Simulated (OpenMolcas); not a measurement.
# Sm²⁺ among point charges: CASSCF levels and susceptibility, part 2 of 2

How does a field of 8 point charges split the states of Sm²⁺, and what χT follows?

OpenMolcas 26.06; ANO-RCC-VTZP, DKH2, active space 6 electrons in 7 orbitals (4f), orbitals: highest spin of each parity. Surroundings: 8 point charges of -2 e arranged as a hexagonal bipyramid (D6h), 2.29 Å from the ion, with the axial distance 1.969 Å. The active orbitals were held to one l. The steps go on from the part before.

## 7. RASSI: spin-orbit coupling between the states

Contents of a.inp:

```
&RASSI
NrOfJobIphs=3 7 81 57
1 2 3 4 5 6 7
1 2 3 4 5 6 7 8 9 10 11 12 13 14 15 16 17 18 19 20 21 22 23 24 25 26 27
28 29 30 31 32 33 34 35 36 37 38 39 40 41 42 43 44 45 46 47 48 49 50 51
52 53 54 55 56 57 58 59 60 61 62 63 64 65 66 67 68 69 70 71 72 73 74 75
76 77 78 79 80 81
1 2 3 4 5 6 7 8 9 10 11 12 13 14 15 16 17 18 19 20 21 22 23 24 25 26 27
28 29 30 31 32 33 34 35 36 37 38 39 40 41 42 43 44 45 46 47 48 49 50 51
52 53 54 55 56 57
IphNames
JOB001
JOB002
JOB003
EJob
SpinOrbit
DIPRint=1.0
SOCoupling=1000.0
Subsets=2
Property=9
'ANGMOM' 1 'ANGMOM' 2 'ANGMOM' 3 'MLTPL  1' 1 'MLTPL  1' 2 'MLTPL  1' 3
'AMFI' 1 'AMFI' 2 'AMFI' 3
SOProperty=3
'ANGMOM' 1 'ANGMOM' 2 'ANGMOM' 3
```

The program printed:

```text
SPIN-FREE ENERGIES:
  (Shifted by EMIN (a.u.) =     -10425.6166536433)

 SF State       Relative EMIN(au)   Rel lowest level(eV)    D:o, cm**(-1)      L_eff

     1             0.0000000000        0.0000000000              0.0000         3.0
     2             0.0016821522        0.0457736929            369.1897         3.0
     3             0.0106214338        0.2890239381           2331.1353         3.0
     4             0.0142331776        0.3873044936           3123.8214         3.0
     5             0.0142331796        0.3873045486           3123.8219         3.0
     6             0.0159959853        0.4352729338           3510.7130         3.0
     7             0.0159959865        0.4352729661           3510.7132         3.0
     8             0.1067141091        2.9038388414          23421.0398         2.1
     9             0.1067141091        2.9038388414          23421.0398         2.1
    10             0.1091241177        2.9694185167          23949.9755         2.1
    11             0.1091241182        2.9694185296          23949.9756         2.1
    12             0.1119925445        3.0474723847          24579.5224         2.0
    13             0.1178192708        3.2060256838          25858.3410         7.9
    14             0.1178192708        3.2060256838          25858.3410         7.9
    15             0.1183241110        3.2197630871          25969.1406         7.9
    16             0.1184564894        3.2233652872          25998.1943         8.0
    17             0.1194502377        3.2504065560          26216.2969         7.7
    18             0.1194502377        3.2504065560          26216.2969         7.7
    19             0.1219001054        3.3170708502          26753.9807         7.8
    20             0.1219195191        3.3175991251          26758.2415         7.9
    21             0.1219195191        3.3175991251          26758.2415         7.9
    22             0.1229029353        3.3443592438          26974.0764         7.8
    23             0.1240778910        3.3763314166          27231.9494         4.3
    24             0.1240778910        3.3763314166          27231.9494         4.3
    25             0.1249854106        3.4010262827          27431.1269         7.7
    26             0.1249854116        3.4010263088          27431.1271         7.7
    27             0.1265759990        3.4443083976          27780.2207         7.2
    28             0.1265759990        3.4443083976          27780.2207         7.2
    29             0.1268928510        3.4529303798          27849.7617         6.6
    30             0.1289658010        3.5093382232          28304.7216         4.2
    31             0.1297358979        3.5302936268          28473.7384         4.1
    32             0.1300723081        3.5394478152          28547.5719         7.1
    33             0.1300723081        3.5394478152          28547.5719         7.1
    34             0.1305623149        3.5527815792          28655.1159         6.0
    35             0.1309050309        3.5621073582          28730.3334         5.3
    36             0.1309050315        3.5621073726          28730.3335         5.3
    37             0.1321841387        3.5969136530          29011.0651         5.6
    38             0.1321841387        3.5969136530          29011.0651         5.6
    39             0.1431781001        3.8960745846          31423.9607         5.1
    40             0.1431781001        3.8960745846          31423.9607         5.1
Eigenvalues of complex Hamiltonian:
   -----------------------------------
  (Shifted by EMIN (a.u.) =     -10425.6166536433)

 SO State       Relative EMIN(au)   Rel lowest level(eV)    D:o, cm**(-1)     J-value

     1            -0.0105053124        0.0000000000              0.0000         1.6
     2            -0.0104763273        0.0007887231              6.3615         1.6
     3            -0.0076403812        0.0779587481            628.7797         2.4
     4            -0.0076403813        0.0779587460            628.7797         2.4
     5            -0.0048530630        0.1538055413           1240.5254         2.7
     6            -0.0048530627        0.1538055479           1240.5254         2.7
     7            -0.0027318106        0.2115277604           1706.0864         2.9
     8            -0.0011174820        0.2554558793           2060.3906         2.9
     9             0.0004300153        0.2975654238           2400.0270         1.4
    10             0.0009575745        0.3119210413           2515.8129         2.8
    11             0.0009575746        0.3119210445           2515.8129         2.8
    12             0.0009728299        0.3123361613           2519.1610         1.3
    13             0.0009728304        0.3123361749           2519.1611         1.3
    14             0.0030608521        0.3691541420           2977.4290         1.7
    15             0.0030608521        0.3691541423           2977.4290         1.7
    16             0.0036262997        0.3845407540           3101.5303         2.6
    17             0.0036262997        0.3845407555           3101.5304         2.6
    18             0.0062387918        0.4556302859           3674.9061         2.1
    19             0.0062783870        0.4567077259           3683.5962         2.0
    20             0.0064547681        0.4615073004           3722.3074         2.2
    21             0.0064750790        0.4620599887           3726.7651         2.3
    22             0.0064828906        0.4622725533           3728.4796         2.5
    23             0.0064828913        0.4622725713           3728.4797         2.5
    24             0.0065774732        0.4648462776           3749.2381         2.7
    25             0.0095698359        0.5462726126           4405.9858         3.2
    26             0.0095698360        0.5462726161           4405.9858         3.2
    27             0.0103072923        0.5663398236           4567.8387         3.7
    28             0.0103072926        0.5663398338           4567.8388         3.7
    29             0.0103689528        0.5680176919           4581.3717         3.9
    30             0.0127516174        0.6328532997           5104.3061         3.7
    31             0.0127900204        0.6338982975           5112.7346         3.7
    32             0.0129701879        0.6388009060           5152.2768         2.5
    33             0.0129701880        0.6388009070           5152.2768         2.5
    34             0.0135435263        0.6544022386           5278.1100         4.5
    35             0.0135435266        0.6544022470           5278.1101         4.5
    36             0.0148911885        0.6910739944           5573.8877         4.9
    37             0.0148911890        0.6910740066           5573.8878         4.9
    38             0.0154980169        0.7075866362           5707.0711         5.0
    39             0.0185453110        0.7905077339           6375.8749         5.9
    40             0.0187981863        0.7973888219           6431.3746         5.8
    41             0.0187981879        0.7973888637           6431.3749         5.8
Weights of the five most important spin-orbit-free states for each spin-orbit state.

 SO State  Total energy (au)           Spin-free states, spin, and weights
 -------------------------------------------------------------------------------------------------------
    1        -0.010505       1 3.0  0.5191    2 3.0  0.4222    9 2.0  0.0129    8 2.0  0.0129    6 3.0  0.0127
    2        -0.010476       1 3.0  0.5219    2 3.0  0.4243    9 2.0  0.0128    8 2.0  0.0128    6 3.0  0.0119
    3        -0.007640       1 3.0  0.5356    2 3.0  0.3957    7 3.0  0.0201    6 3.0  0.0200    9 2.0  0.0082
    4        -0.007640       1 3.0  0.5356    2 3.0  0.3957    6 3.0  0.0201    7 3.0  0.0200    9 2.0  0.0082
    5        -0.004853       1 3.0  0.5966    2 3.0  0.3322    6 3.0  0.0461    9 2.0  0.0095    4 3.0  0.0033
    6        -0.004853       1 3.0  0.5966    2 3.0  0.3322    7 3.0  0.0461    8 2.0  0.0095    5 3.0  0.0033
    7        -0.002732       1 3.0  0.9390    6 3.0  0.0209    7 3.0  0.0209    9 2.0  0.0025    8 2.0  0.0025
    8        -0.001117       2 3.0  0.9274    7 3.0  0.0253    6 3.0  0.0253    4 3.0  0.0033    5 3.0  0.0033
    9         0.000430       3 3.0  0.4408    4 3.0  0.2077    5 3.0  0.2077    6 3.0  0.0484    7 3.0  0.0484
   10         0.000958       2 3.0  0.5932    1 3.0  0.3482    7 3.0  0.0207    6 3.0  0.0182   23 2.0  0.0072
   11         0.000958       2 3.0  0.5932    1 3.0  0.3482    6 3.0  0.0207    7 3.0  0.0182   24 2.0  0.0072
   12         0.000973       3 3.0  0.4426    4 3.0  0.2952    5 3.0  0.1168    7 3.0  0.0526    6 3.0  0.0504
```

These steps took 88 s in all on 1 thread of Arm Neoverse V1, shared host.

States without spin-orbit coupling:

| state | degeneracy | E (cm-1) | free-ion L (%) |
| --- | --- | --- | --- |
| septet | 1 | 0 | F (100) |
| septet | 1 | 369 | F (100) |
| septet | 1 | 2331 | F (100) |
| septet | 2 | 3124 | F (100) |
| septet | 2 | 3511 | F (100) |
| quintet | 2 | 23421 | D (97) |
| quintet | 2 | 23950 | D (98) |
| quintet | 1 | 24580 | D (99) |
| quintet | 2 | 25858 | L (97) |
| quintet | 1 | 25969 | L (98) |
| quintet | 1 | 25998 | L (99) |
| quintet | 2 | 26216 | L (91) |
| quintet | 1 | 26754 | L (93) |
| quintet | 2 | 26758 | L (97) |
| quintet | 1 | 26974 | L (94) |
| quintet | 2 | 27232 | G (93) |
| quintet | 2 | 27431 | L (89) |
| quintet | 2 | 27780 | L (74) |
| quintet | 1 | 27850 | L (57) |
| quintet | 1 | 28305 | G (91) |
| quintet | 1 | 28474 | G (92) |
| quintet | 2 | 28548 | L (74) |
| quintet | 1 | 28655 | G (56) |
| quintet | 2 | 28730 | G (74) |

With spin-orbit coupling:

```json
{"E (cm-1)": "0.0", "Degeneracy": "1", "2S+1": "7", "J": "1.62", "abs mJ (%)": "0 (100)", "g": ""}
{"E (cm-1)": "6.4", "Degeneracy": "1", "2S+1": "7", "J": "1.65", "abs mJ (%)": "0 (100)", "g": ""}
{"E (cm-1)": "628.8", "Degeneracy": "2", "2S+1": "7", "J": "2.55", "abs mJ (%)": "1 (99)", "g": "0.00 0.00 1.92"}
{"E (cm-1)": "1241", "Degeneracy": "2", "2S+1": "7", "J": "3.34", "abs mJ (%)": "2 (98)", "g": "0.00 0.00 1.90"}
{"E (cm-1)": "1706", "Degeneracy": "1", "2S+1": "7", "J": "4.05", "abs mJ (%)": "3 (100)", "g": ""}
{"E (cm-1)": "2060", "Degeneracy": "1", "2S+1": "7", "J": "4.01", "abs mJ (%)": "3 (100)", "g": ""}
{"E (cm-1)": "2400", "Degeneracy": "1", "2S+1": "7", "J": "1.40", "abs mJ (%)": "0 (100)", "g": ""}
{"E (cm-1)": "2516", "Degeneracy": "2", "2S+1": "7", "J": "4.69", "abs mJ (%)": "4 (98)", "g": "0.00 0.00 9.79"}
{"E (cm-1)": "2519", "Degeneracy": "2", "2S+1": "7", "J": "1.61", "abs mJ (%)": "1 (100)", "g": "0.00 0.00 4.18"}
{"E (cm-1)": "2977", "Degeneracy": "2", "2S+1": "7", "J": "2.50", "abs mJ (%)": "2 (100)", "g": "0.00 0.00 7.72"}
{"E (cm-1)": "3102", "Degeneracy": "2", "2S+1": "7", "J": "5.36", "abs mJ (%)": "5 (99)", "g": "0.00 0.00 13.92"}
{"E (cm-1)": "3675", "Degeneracy": "1", "2S+1": "7", "J": "5.68", "abs mJ (%)": "6 (88)", "g": ""}
{"E (cm-1)": "3684", "Degeneracy": "1", "2S+1": "7", "J": "5.99", "abs mJ (%)": "6 (100)", "g": ""}
{"E (cm-1)": "3722", "Degeneracy": "1", "2S+1": "7", "J": "3.55", "abs mJ (%)": "3 (100)", "g": ""}
{"E (cm-1)": "3727", "Degeneracy": "1", "2S+1": "7", "J": "3.57", "abs mJ (%)": "3 (100)", "g": ""}
{"E (cm-1)": "3728", "Degeneracy": "2", "2S+1": "7", "J": "2.63", "abs mJ (%)": "1 (100)", "g": "0.00 0.00 5.31"}
{"E (cm-1)": "3749", "Degeneracy": "1", "2S+1": "7", "J": "3.26", "abs mJ (%)": "0 (88)", "g": ""}
{"E (cm-1)": "4406", "Degeneracy": "2", "2S+1": "7", "J": "3.68", "abs mJ (%)": "2 (100)", "g": "0.00 0.00 7.32"}
{"E (cm-1)": "4568", "Degeneracy": "2", "2S+1": "7", "J": "3.87", "abs mJ (%)": "1 (100)", "g": "0.00 0.00 3.54"}
{"E (cm-1)": "4581", "Degeneracy": "1", "2S+1": "7", "J": "3.93", "abs mJ (%)": "0 (100)", "g": ""}
{"E (cm-1)": "5104", "Degeneracy": "1", "2S+1": "7", "J": "4.67", "abs mJ (%)": "3 (100)", "g": ""}
{"E (cm-1)": "5113", "Degeneracy": "1", "2S+1": "7", "J": "4.69", "abs mJ (%)": "3 (100)", "g": ""}
{"E (cm-1)": "5152", "Degeneracy": "2", "2S+1": "7", "J": "4.52", "abs mJ (%)": "4 (100)", "g": "0.00 0.00 13.37"}
{"E (cm-1)": "5278", "Degeneracy": "2", "2S+1": "7", "J": "4.89", "abs mJ (%)": "2 (100)", "g": "0.00 0.00 7.27"}
```

The table of states holds 24 of 96 computed; the rest, higher up, is left out. Principal g values are given for doublets only; a zero marks a field direction without first-order Zeeman splitting.

Powder χT (cm³ K/mol): 0.48 at 2 K, 0.88 at 5 K, 1.05 at 10 K, 1.14 at 20 K, 1.24 at 50 K, 1.38 at 100 K, 1.53 at 150 K, 1.66 at 200 K, 1.79 at 250 K, 1.90 at 300 K.

## 8. Results

The summary covers parts 1 to 2.

| quantity | value |
| --- | --- |
| method | CASSCF |
| spin-free ground state | septet, 1-fold in its orbital part |
| first state of the same spin within the active space | septet at 369 cm⁻¹ |
| lowest level | 1-fold |
| next level | 6.4 cm⁻¹ |
| χT at 300 K | 1.90 cm³ K/mol |
| effective moment at 300 K | 3.90 μB |

What this shows: The spin-free ground state (septet) comes to 100 % from free-ion F terms and keeps the highest spin of the shell. The quintets, triplets, singlets rest on orbitals optimised for another spin in at least one step, which raises them against the optimised states. Not all states of the active space went into the spin-orbit step. High states of lower spin are left out of the spin-orbit mixing, and CASSCF puts spin-flip levels too high. This is an electrostatic model: the charges have no orbitals.
